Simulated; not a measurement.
# CH4ClFSn: geometry optimisation

Aim: relax CH4ClFSn at this level.

Program: an electronic-structure code. Level of theory: RKS PBE-D4/def2-SVP. These are calculated values, not measurements.

## 1. The system as given

SMILES `[F][SnH2][CH2]Cl`, 8 atoms, charge 0, spin multiplicity 1.

Atoms are counted from 1 here; the program's logs count them from 0.

Bond lengths: F1–Sn2 1.970 Å, Sn2–C3 2.180 Å, Sn2–H5 1.724 Å, Sn2–H6 1.725 Å, C3–Cl4 1.804 Å, C3–H7 1.106 Å, C3–H8 1.106 Å. Angles: F1–Sn2–C3 106.7°, F1–Sn2–H5 105.9°, F1–Sn2–H6 105.8°, C3–Sn2–H5 111.0°, C3–Sn2–H6 111.4°, H5–Sn2–H6 115.4°, Sn2–C3–Cl4 106.1°, Sn2–C3–H7 111.7°, Sn2–C3–H8 111.6°, Cl4–C3–H7 108.9°, Cl4–C3–H8 108.7°, H7–C3–H8 109.7°.

Coordinates:

| atom | x (Å) | y (Å) | z (Å) |
| --- | --- | --- | --- |
| F1 | -2.1993 | 1.0957 | 0.3089 |
| Sn2 | -0.3217 | 0.9314 | -0.2628 |
| C3 | 0.3374 | -1.0635 | 0.3183 |
| Cl4 | 2.0035 | -1.2536 | -0.3460 |
| H5 | -0.3335 | 1.1028 | -1.9783 |
| H6 | 0.5393 | 2.1537 | 0.5975 |
| H7 | -0.3119 | -1.8491 | -0.1113 |
| H8 | 0.3784 | -1.1744 | 1.4181 |

## 2. Relaxation

File input.yaml:

```yaml
crystal:
  periodic: [false, false, false]
  atoms:
    - { symbol: F, position_ang: [-2.199271, 1.095681, 0.308895] }
    - { symbol: Sn, position_ang: [-0.32173, 0.931395, -0.262795] }
    - { symbol: C, position_ang: [0.337407, -1.063542, 0.318348] }
    - { symbol: Cl, position_ang: [2.003482, -1.253624, -0.34602] }
    - { symbol: H, position_ang: [-0.333535, 1.102833, -1.978334] }
    - { symbol: H, position_ang: [0.539335, 2.153746, 0.597468] }
    - { symbol: H, position_ang: [-0.311889, -1.849138, -0.111315] }
    - { symbol: H, position_ang: [0.378401, -1.17445, 1.418052] }
basis:
  gaussian: { orbitals: def2-SVP }
hamiltonian:
  xc: pbe
  dispersion: d4
output:
  forces: true
relax:
  f_tol: 0.003
  max_steps: 120
```

The run is started by

```
> dft run input.yaml --threads 1 --pin off --max-ram 2560MiB --backend cpu --events-out ev --progress --plain --runs-dir out
```

Output:

```text
Warning: RAYON_NUM_THREADS=1 ignored (pool sized by the plan → 1); use --threads N
The last accepted step is kept in <dir> (removed where the run ends without a failure and the disk answers)
Engine: dft, aarch64-unknown-linux-gnu
Functional definition: PBE
  parameter kappa = 0.804
  parameter beta = 0.06672455060314922
  exchange = pbe_x(kappa = kappa, mu = beta*pi^2/3)
  correlation = pbe_c(beta = beta)
1024 factors; their error is unknown
mean field evaluation 1: about -22149.8539 eV, gradient 5.7e1 eV
mean field evaluation 2: about -22117.1895 eV, gradient 1.4e2 eV
mean field evaluation 4: about -22156.4344 eV, gradient 1.3e1 eV
mean field evaluation 8: about -22156.8129 eV, gradient 1.9e-1 eV
mean field evaluation 16: about -22156.7767 eV, gradient 6.1e-5 eV
mean field -22156.77668970 eV, -814.2465249438 hartree, gradient 6.1e-5 eV, S^2 0.000000; 0 other end points of the search recorded, 0 dependent functions left out
the calculation of the forces begins
reference -22156.77672937 eV, -814.2465264018 hartree; 29, 29 occupied and 63, 63 virtual orbitals, 1024 factors
relax step   1: F+E_penalty+E_count = -22156.94398779 eV  Δ(F+E_penalty+E_count) = +0.000e0 eV  max|allowed force component| = 1.054e-2 eV/Å  Δτ_max = 0.0000 Å  (25 SCF iters, accepted)
these checks for a lower state are left out or cut short: starts, cluster_reference, orbital_swaps, neighbouring_geometries, increment
1024 factors; their error is unknown
mean field -22156.77683378 eV, -814.2465302386 hartree, gradient 1.1e-5 eV, S^2 0.000000; 0 other end points of the search recorded, 0 dependent functions left out
the calculation of the forces begins
reference -22156.77687347 eV, -814.2465316973 hartree; 29, 29 occupied and 63, 63 virtual orbitals, 1024 factors
relax step   2: F+E_penalty+E_count = -22156.94412172 eV  Δ(F+E_penalty+E_count) = -1.339e-4 eV  max|allowed force component| = 6.742e-3 eV/Å  Δτ_max = 0.0091 Å  (30 SCF iters, accepted)
these checks for a lower state are left out or cut short: starts, cluster_reference, orbital_swaps, neighbouring_geometries, increment
1024 factors; their error is unknown
mean field -22156.77707833 eV, -814.2465392258 hartree, gradient 1.1e-5 eV, S^2 0.000000; 0 other end points of the search recorded, 0 dependent functions left out
the calculation of the forces begins
reference -22156.77711809 eV, -814.2465406870 hartree; 29, 29 occupied and 63, 63 virtual orbitals, 1024 factors
relax step   3: F+E_penalty+E_count = -22156.94434286 eV  Δ(F+E_penalty+E_count) = -2.211e-4 eV  max|allowed force component| = 2.263e-2 eV/Å  Δτ_max = 0.0266 Å  (29 SCF iters, accepted)
these checks for a lower state are left out or cut short: starts, cluster_reference, orbital_swaps, neighbouring_geometries, increment
1024 factors; their error is unknown
mean field evaluation 32: about -22156.8040 eV, gradient 1.3e0 eV
mean field -22156.77719872 eV, -814.2465436499 hartree, gradient 1.1e-5 eV, S^2 0.000000; 0 other end points of the search recorded, 0 dependent functions left out
the calculation of the forces begins
reference -22156.77723853 eV, -814.2465451130 hartree; 29, 29 occupied and 63, 63 virtual orbitals, 1024 factors
relax step   4: F+E_penalty+E_count = -22156.94451779 eV  Δ(F+E_penalty+E_count) = -1.749e-4 eV  max|allowed force component| = 2.991e-2 eV/Å  Δτ_max = 0.0370 Å  (27 SCF iters, accepted)
these checks for a lower state are left out or cut short: starts, cluster_reference, orbital_swaps, neighbouring_geometries, increment
1024 factors; their error is unknown
mean field -22156.77727753 eV, -814.2465465463 hartree, gradient 1.1e-5 eV, S^2 0.000000; 0 other end points of the search recorded, 0 dependent functions left out
the calculation of the forces begins
reference -22156.77731736 eV, -814.2465480099 hartree; 29, 29 occupied and 63, 63 virtual orbitals, 1024 factors
relax step   5: F+E_penalty+E_count = -22156.94458163 eV  Δ(F+E_penalty+E_count) = -6.384e-5 eV  max|allowed force component| = 1.731e-2 eV/Å  Δτ_max = 0.0104 Å  (29 SCF iters, accepted)
these checks for a lower state are left out or cut short: starts, cluster_reference, orbital_swaps, neighbouring_geometries, increment
1024 factors; their error is unknown
mean field -22156.77726084 eV, -814.2465459330 hartree, gradient 2.3e-5 eV, S^2 0.000000; 0 other end points of the search recorded, 0 dependent functions left out
the calculation of the forces begins
reference -22156.77730066 eV, -814.2465473963 hartree; 29, 29 occupied and 63, 63 virtual orbitals, 1024 factors
relax step   6: F+E_penalty+E_count = -22156.94460698 eV  Δ(F+E_penalty+E_count) = -2.535e-5 eV  max|allowed force component| = 1.193e-2 eV/Å  Δτ_max = 0.0037 Å  (22 SCF iters, accepted)
these checks for a lower state are left out or cut short: starts, cluster_reference, orbital_swaps, neighbouring_geometries, increment
1024 factors; their error is unknown
mean field -22156.77728810 eV, -814.2465469346 hartree, gradient 9.2e-6 eV, S^2 0.000000; 0 other end points of the search recorded, 0 dependent functions left out
the calculation of the forces begins
reference -22156.77732792 eV, -814.2465483980 hartree; 29, 29 occupied and 63, 63 virtual orbitals, 1024 factors
relax step   7: F+E_penalty+E_count = -22156.94462989 eV  Δ(F+E_penalty+E_count) = -2.291e-5 eV  max|allowed force component| = 8.236e-3 eV/Å  Δτ_max = 0.0021 Å  (23 SCF iters, accepted)
these checks for a lower state are left out or cut short: starts, cluster_reference, orbital_swaps, neighbouring_geometries, increment
1024 factors; their error is unknown
mean field -22156.77730515 eV, -814.2465475612 hartree, gradient 2.3e-5 eV, S^2 0.000000; 0 other end points of the search recorded, 0 dependent functions left out
the calculation of the forces begins
reference -22156.77734497 eV, -814.2465490245 hartree; 29, 29 occupied and 63, 63 virtual orbitals, 1024 factors
relax step   8: F+E_penalty+E_count = -22156.94463330 eV  Δ(F+E_penalty+E_count) = -3.410e-6 eV  max|allowed force component| = 6.855e-4 eV/Å  Δτ_max = 0.0015 Å  (21 SCF iters, accepted)
1024 factors; their error is unknown
mean field evaluation 64: about -22156.8113 eV, gradient 1.1e-1 eV
mean field -22156.77730515 eV, -814.2465475612 hartree, gradient 2.2e-5 eV, S^2 0.000000; 1 other end points of the search recorded, 0 dependent functions left out
the calculation of the forces begins
reference -22156.77734497 eV, -814.2465490245 hartree; 29, 29 occupied and 63, 63 virtual orbitals, 1024 factors
Total energy: -22156.94467312 eV, -814.2526982208 hartree
Atom 0 at    -2.184413     1.122164     0.355508 Å, force    -0.000280    -0.000029     0.000176 eV/Å
Atom 1 at    -0.325742     0.928138    -0.267547 Å, force     0.000215     0.000685    -0.000334 eV/Å
Atom 2 at     0.332950    -1.067075     0.311776 Å, force     0.000609    -0.000552     0.000091 eV/Å
Atom 3 at     2.033179    -1.215301    -0.273870 Å, force    -0.000178     0.000057     0.000142 eV/Å
Atom 4 at    -0.385009     1.087763    -1.984328 Å, force    -0.000124    -0.000042    -0.000085 eV/Å
Atom 5 at     0.577507     2.144044     0.558360 Å, force     0.000031    -0.000001     0.000020 eV/Å
Atom 6 at    -0.277950    -1.856051    -0.165176 Å, force    -0.000123    -0.000075    -0.000114 eV/Å
Atom 7 at     0.321678    -1.200780     1.409576 Å, force    -0.000151    -0.000044     0.000105 eV/Å
Dipole moment:     0.218114    -0.116581    -0.033545 e Å
```

It took 23 s on 1 thread of Arm Neoverse V2, shared host; peak memory 0.15 GiB.

Energy and force along the way:

| step | energy from step 1 (eV) | largest force component (eV/Å) |
| --- | --- | --- |
| 1 | 0.0000 | 0.0105 |
| 2 | -0.0001 | 0.0067 |
| 3 | -0.0004 | 0.0226 |
| 4 | -0.0005 | 0.0299 |
| 5 | -0.0006 | 0.0173 |
| 6 | -0.0006 | 0.0119 |
| 7 | -0.0006 | 0.0082 |
| 8 | -0.0006 | 0.0007 |

Bond lengths before and after, largest changes first:

| bond | before (Å) | after (Å) | change (Å) |
| --- | --- | --- | --- |
| Sn2–H5 | 1.724 | 1.725 | +0.001 |
| C3–Cl4 | 1.804 | 1.804 | +0.001 |
| F1–Sn2 | 1.970 | 1.970 | +0.000 |
| Sn2–C3 | 2.180 | 2.180 | -0.000 |
| Sn2–H6 | 1.725 | 1.725 | +0.000 |
| C3–H7 | 1.106 | 1.106 | -0.000 |
| C3–H8 | 1.106 | 1.106 | -0.000 |

## 3. Summary of results

```
             quantity      value
        energy gained  0.0006 eV
root mean square move    0.056 Å
        dipole moment     1.20 D
```

**Reading.** Bond lengths: F1–Sn2 1.970 Å, Sn2–C3 2.180 Å, Sn2–H5 1.725 Å, Sn2–H6 1.725 Å, C3–Cl4 1.804 Å, C3–H7 1.106 Å, C3–H8 1.106 Å. Angles: F1–Sn2–C3 106.9°, F1–Sn2–H5 105.9°, F1–Sn2–H6 105.9°, C3–Sn2–H5 111.1°, C3–Sn2–H6 111.1°, H5–Sn2–H6 115.4°, Sn2–C3–Cl4 105.9°, Sn2–C3–H7 111.8°, Sn2–C3–H8 111.8°, Cl4–C3–H7 108.8°, Cl4–C3–H8 108.8°, H7–C3–H8 109.6°. No frequencies were computed here.
